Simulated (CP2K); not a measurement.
**C2H5Ge (SMILES [H]/[C]=[CH]\[GeH3]) at PM6**

What is the vertical ionisation energy of C2H5Ge at PM6? 

Program for the calculation: CP2K 2026.2.

4 further runs of the same task are left out: 4 set aside as unsound or not needed.

### Step 1. Starting point

C2H5Ge has 8 atoms, charge 0, and is taken as a doublet. SMILES: `[H]/[C]=[CH]\[GeH3]`. Geometry: a GFN2-xTB relaxation, a rough one for these elements and not checked as a minimum.

Bond lengths: C1–C2 1.282 Å, C2–Ge3 2.008 Å, C1–H4 1.068 Å, C2–H5 1.084 Å, Ge3–H6 1.500 Å, Ge3–H7 1.500 Å, Ge3–H8 1.504 Å. Angles: C1–C2–Ge3 125.8°, C1–C2–H5 122.5°, Ge3–C2–H5 111.7°, C2–C1–H4 137.9°, C2–Ge3–H6 112.0°, C2–Ge3–H7 112.0°, C2–Ge3–H8 109.9°, H6–Ge3–H7 106.4°, H6–Ge3–H8 108.2°, H7–Ge3–H8 108.2°.

### Step 2. Energy and gradient at PM6

gas.inp reads:

```
&FORCE_EVAL
  METHOD Quickstep
  &DFT
    MULTIPLICITY 2
    UKS T
    &QS
      METHOD PM6
      EPS_DEFAULT 1.0E-10
      &SE
        &COULOMB
          CUTOFF [angstrom] 50
          RC_RANGE [angstrom] 0
        &END COULOMB
        &EXCHANGE
          CUTOFF [angstrom] 50
          RC_RANGE [angstrom] 0
        &END EXCHANGE
      &END SE
    &END QS
    &POISSON
      PERIODIC NONE
      POISSON_SOLVER ANALYTIC
    &END POISSON
    &SCF
      SCF_GUESS ATOMIC
      EPS_SCF 1.0E-07
      MAX_SCF 50
      &OT
        MINIMIZER DIIS
        PRECONDITIONER FULL_ALL
      &END OT
      &OUTER_SCF
        EPS_SCF 1.0E-07
        MAX_SCF 10
      &END OUTER_SCF
    &END SCF
    &PRINT
      &MOMENTS
        PERIODIC F
        REFERENCE COM
        MAX_MOMENT 1
      &END MOMENTS
      &MO_CUBES
        NLUMO 1
        NHOMO -1
        WRITE_CUBE F
      &END MO_CUBES
      &HIRSHFELD OFF
      &END HIRSHFELD
    &END PRINT
  &END DFT
  &SUBSYS
    &CELL
      ABC 16.4 15.3 15.2
      PERIODIC NONE
    &END CELL
    &COORD
      C     -1.501780     0.419400    -1.085950
      C     -0.294320     0.654420    -0.725510
      Ge     0.733620    -0.359720     0.669380
      H     -2.282800    -0.266970    -0.841970
      H      0.297410     1.452760    -1.157350
      H      0.064210    -0.307780     2.010700
      H      0.869700    -1.812200     0.320460
      H      2.113960     0.220100     0.810250
    &END COORD
    &TOPOLOGY
      &CENTER_COORDINATES
      &END CENTER_COORDINATES
    &END TOPOLOGY
  &END SUBSYS
  &PRINT
    &FORCES ON
    &END FORCES
  &END PRINT
&END FORCE_EVAL

&GLOBAL
  PROJECT gas
  RUN_TYPE ENERGY_FORCE
  PRINT_LEVEL MEDIUM
&END GLOBAL
```

The run is started by

```console
$ OMP_NUM_THREADS=1 cp2k.psmp -i gas.inp -o gas.out
```

The program printed, cut to the lines that bear on the results:

```text
CP2K| version string:                                       CP2K version 2026.2
[...]
 GLOBAL| Method name                                                        CP2K
[...]
 GLOBAL| Run type                                                   ENERGY_FORCE
[...]
                             - Atoms:                                          8
[...]
                             - Spherical basis functions:                     17
[...]
 Number of electrons:                                                          9
[...]
     1 OT DIIS     0.15E+00    0.0     0.23736380       -10.9266735184 -1.09E+01
[...]
     7 OT DIIS     0.15E+00    0.0     0.00000008       -14.3335008646 -6.93E-12
  *** SCF run converged in     7 steps ***
  Core-core repulsion energy [eV]:                            720.57961771578789
  Core Hamiltonian energy [eV]:                              -604.11200018118711
  Two-electron integral energy [eV]:                        -1013.00402313655866
  Electronic energy [eV]:                                   -1110.61401174946650
  Total energy [eV]:                                         -390.03439403367861
  Atomic reference energy [eV]:                               393.30940029496668
  Heat of formation [kcal/mol]:                                75.52344452191076
[...]
 SE_DIPOLE| Moment [Debye]         -0.56916419       0.68971559      -0.88810465
 SE_DIPOLE| Derivative [a.u.]       0.00000000       0.00000000       0.00000000
 *** WARNING in qs_scf_post_se.F:140 :: Printing of MO cube files not ***
 *** implemented for Semi-Empirical method.                           ***
 ENERGY| Total FORCE_EVAL ( QS ) energy [hartree]            -14.333500864555464
 FORCES| Atomic forces [hartree/bohr]
 FORCES|   Atom     x               y               z               |f|
 FORCES|      1 -5.55630733E-03 -3.03250210E-02  2.44047334E-02   3.93201025E-02
 FORCES|      2  1.96643225E-02  3.49225015E-03  6.47278500E-03   2.09947216E-02
 FORCES|      3 -1.16360694E-02  8.69961125E-03 -1.33901859E-02   1.97579965E-02
 FORCES|      4 -2.33280227E-03  1.34826309E-02 -1.31615381E-02   1.89855047E-02
 FORCES|      5  3.83272323E-03  2.27845048E-03 -3.27542274E-04   4.47083749E-03
 FORCES|      6 -8.83639189E-03  4.49466797E-03  7.15377319E-03   1.22253970E-02
 FORCES|      7 -1.57949130E-03 -9.09641412E-03 -8.03787983E-03   1.22412032E-02
 FORCES|      8  6.44401643E-03  6.97382438E-03 -3.11414545E-03   9.99287127E-03
 FORCES| Sum     5.30825384E-16  2.08166817E-17  2.63677968E-16
 FORCES| Total atomic force                                       5.93072502E-16
[...]
```

Run time: 0.8 s. Hardware: 1 thread of Arm Neoverse V2, shared host.

### Step 3. The singlet cation at the same level

molecule.inp reads:

```
&FORCE_EVAL
 METHOD QS
 &DFT
  CHARGE 1
  &QS
   METHOD PM6
   EPS_DEFAULT 1.0E-10
   &SE
    &COULOMB
     CUTOFF [angstrom] 50
     RC_RANGE [angstrom] 0
    &END COULOMB
    &EXCHANGE
     CUTOFF [angstrom] 50
     RC_RANGE [angstrom] 0
    &END EXCHANGE
   &END SE
  &END QS
  &POISSON
   PERIODIC NONE
   POISSON_SOLVER ANALYTIC
  &END POISSON
  &SCF
   SCF_GUESS ATOMIC
   EPS_SCF 1.0E-07
   MAX_SCF 150
   ADDED_MOS 4
   &DIAGONALIZATION
    ALGORITHM STANDARD
   &END DIAGONALIZATION
   &MIXING
    METHOD DIRECT_P_MIXING
    ALPHA 0.4
   &END MIXING
  &END SCF
  &PRINT
   &MOMENTS
    PERIODIC F
    REFERENCE COM
    MAX_MOMENT 1
   &END MOMENTS
   &MO ON
    ENERGIES T
    OCCUPATION_NUMBERS T
    NDIGITS 6
    &EACH
     QS_SCF 0
    &END EACH
    ADD_LAST NUMERIC
   &END MO
   &HIRSHFELD OFF
   &END HIRSHFELD
  &END PRINT
 &END DFT
 &SUBSYS
  &CELL
   ABC 16.4 15.3 15.2
   PERIODIC NONE
  &END CELL
  &COORD
   C     -1.501780     0.419400    -1.085950
   C     -0.294320     0.654420    -0.725510
   Ge     0.733620    -0.359720     0.669380
   H     -2.282800    -0.266970    -0.841970
   H      0.297410     1.452760    -1.157350
   H      0.064210    -0.307780     2.010700
   H      0.869700    -1.812200     0.320460
   H      2.113960     0.220100     0.810250
  &END COORD
  &TOPOLOGY
   &CENTER_COORDINATES
   &END CENTER_COORDINATES
  &END TOPOLOGY
 &END SUBSYS
 &PRINT
  &FORCES ON
  &END FORCES
 &END PRINT
&END FORCE_EVAL
&GLOBAL
 PROJECT_NAME molecule
 RUN_TYPE ENERGY_FORCE
 PRINT_LEVEL MEDIUM
&END GLOBAL
```

The run is started by

```console
$ OMP_NUM_THREADS=1 cp2k.psmp molecule.inp > molecule.out
```

The program printed, cut to the lines that bear on the results:

```text
CP2K| version string:                                       CP2K version 2026.2
[...]
 GLOBAL| Method name                                                        CP2K
[...]
 GLOBAL| Run type                                                   ENERGY_FORCE
[...]
                             - Atoms:                                          8
[...]
                             - Spherical basis functions:                     17
[...]
 Number of electrons:                                                         16
[...]
     1 P_Mix/Diag. 0.40E+00    0.0     0.76909647        -9.5102459362 -9.51E+00
[...]
    21 DIIS/Diag.  0.39E-07    0.0     0.00000003       -14.0225940286 -6.04E-14
  *** SCF run converged in    21 steps ***
  Core-core repulsion energy [eV]:                            720.57961771578789
  Core Hamiltonian energy [eV]:                              -576.71510020487540
  Two-electron integral energy [eV]:                        -1050.87741257438392
  Electronic energy [eV]:                                   -1102.15380649206736
  Total energy [eV]:                                         -381.57418877627953
  Atomic reference energy [eV]:                               393.30940029496668
  Heat of formation [kcal/mol]:                               270.62042798534372
[...]
 ENERGY| Total FORCE_EVAL ( QS ) energy [hartree]            -14.022594028577622
 FORCES| Atomic forces [hartree/bohr]
 FORCES|   Atom     x               y               z               |f|
 FORCES|      1  6.58519586E-02 -3.60252111E-02  6.32464265E-02   9.81550139E-02
 FORCES|      2 -5.95330876E-02  1.19552903E-02 -3.85813690E-02   7.19419177E-02
 FORCES|      3  9.53084938E-03 -8.96141921E-03  1.24485999E-02   1.80585648E-02
 FORCES|      4 -2.23643645E-02  1.40372754E-02 -2.31357869E-02   3.51066167E-02
 FORCES|      5  1.80461610E-02  8.49651367E-03  8.54675978E-04   1.99645972E-02
 FORCES|      6 -1.22564686E-02  7.51649068E-03  4.14119770E-03   1.49622249E-02
 FORCES|      7 -4.38637477E-03 -7.22338163E-03 -1.23490722E-02   1.49638602E-02
 FORCES|      8  5.11132647E-03  1.02044419E-02 -6.62467202E-03   1.31963091E-02
 FORCES| Sum     2.42861287E-17 -1.94289029E-16  1.38777878E-17
 FORCES| Total atomic force                                       1.96292221E-16
[...]
```

Wall time 0.2 s (1 thread of Arm Neoverse V2, shared host).

### Step 4. Summary of results

At PM6:

| quantity | value |
| --- | --- |
| doublet C2H5Ge: total energy | -14.33350 Eh |
| doublet C2H5Ge: dipole moment | 1.26 D |
| doublet C2H5Ge: heat of formation at this unrelaxed shape | 75.5 kcal/mol |
| doublet C2H5Ge: largest force on an atom | 2.022 eV/Å |
| singlet cation: total energy | -14.02259 Eh |
| singlet cation: HOMO energy | -16.30 eV |
| singlet cation: LUMO energy | -7.80 eV |
| singlet cation: HOMO–LUMO gap | 8.49 eV |
| singlet cation: heat of formation at this unrelaxed shape | 270.6 kcal/mol |
| singlet cation: largest force on an atom | 5.047 eV/Å |
| vertical ionisation energy (to the singlet cation) | 8.460 eV |

Removing an electron at fixed nuclei costs 8.46 eV (816 kJ/mol). The largest force (doublet C2H5Ge) is 2.02 eV/Å: the shape isn't a stationary point for this species at this level. Only the singlet of the ionised species was computed; a triplet could lie lower.
